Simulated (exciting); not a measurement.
A run of exciting sodium:

Contents of input.xml:

```xml
<input>
  <title>GdO</title>
  <structure speciespath="./" tshift="false" cartesian="true">
    <crystal scale="1">
      <basevect>0.000000000000 4.447439990819 4.447439990819</basevect>
      <basevect>4.447439990819 0.000000000000 4.447439990819</basevect>
      <basevect>4.447439990819 4.447439990819 0.000000000000</basevect>
    </crystal>
    <species speciesfile="Gd.xml" rmt="2.3">
      <atom coord="4.447439990819 4.447439990819 4.447439990819" bfcmt="0 0 -8"/>
    </species>
    <species speciesfile="O.xml" rmt="1.45">
      <atom coord="0.000000000000 0.000000000000 0.000000000000" bfcmt="0 0 0"/>
    </species>
  </structure>
  <groundstate do="fromscratch" ngridk="6 6 6" rgkmax="6.5" gmaxvr="14" lmaxapw="10" lmaxmat="10" lmaxvr="8" stype="Fermi Dirac" swidth="0.00183747" nempty="26" ValenceRelativity="iora*" epsengy="1e-05" epspot="1e-05" maxscl="90" outputlevel="normal">
    <libxc exchange="XC_GGA_X_WC" correlation="XC_GGA_C_PBE"/>
    <spin reducebf="0.5"/>
  </groundstate>
  <properties>
    <bandstructure>
      <plot1d>
        <path steps="60">
          <point coord="0 0 0" label="G"/>
          <point coord="0.5 0 0.5" label="X"/>
          <point coord="0.5 0.25 0.75" label="W"/>
          <point coord="0.375 0.375 0.75" label="K"/>
          <point coord="0 0 0" label="G"/>
          <point coord="0.5 0.5 0.5" label="L"/>
          <point coord="0.625 0.25 0.625" label="U"/>
          <point coord="0.5 0.25 0.75" label="W"/>
          <point coord="0.5 0.5 0.5" label="L"/>
          <point coord="0.375 0.375 0.75" label="K" breakafter="true"/>
          <point coord="0.625 0.25 0.625" label="U"/>
          <point coord="0.5 0 0.5" label="X"/>
        </path>
      </plot1d>
    </bandstructure>
    <dos nwdos="300" winddos="-0.6 0.5" inttype="tetra" ngrdos="100" nsmdos="2"/>
  </properties>
</input>
```

Potentials or basis: all-electron LAPW+lo, shipped species files, valence relativity iora*.

Run with:

```sh
$ OMP_NUM_THREADS=1 exciting_smp
```

Hardware: 1 thread of Arm Neoverse V2, with other jobs on the host.

Task: Estimate the wall time of this run.

Result: Run time: 2.1 min on 1 thread of Arm Neoverse V2 (shared host), peak memory 0.16 GiB. Counts: scf iterations 25, plane waves 283.
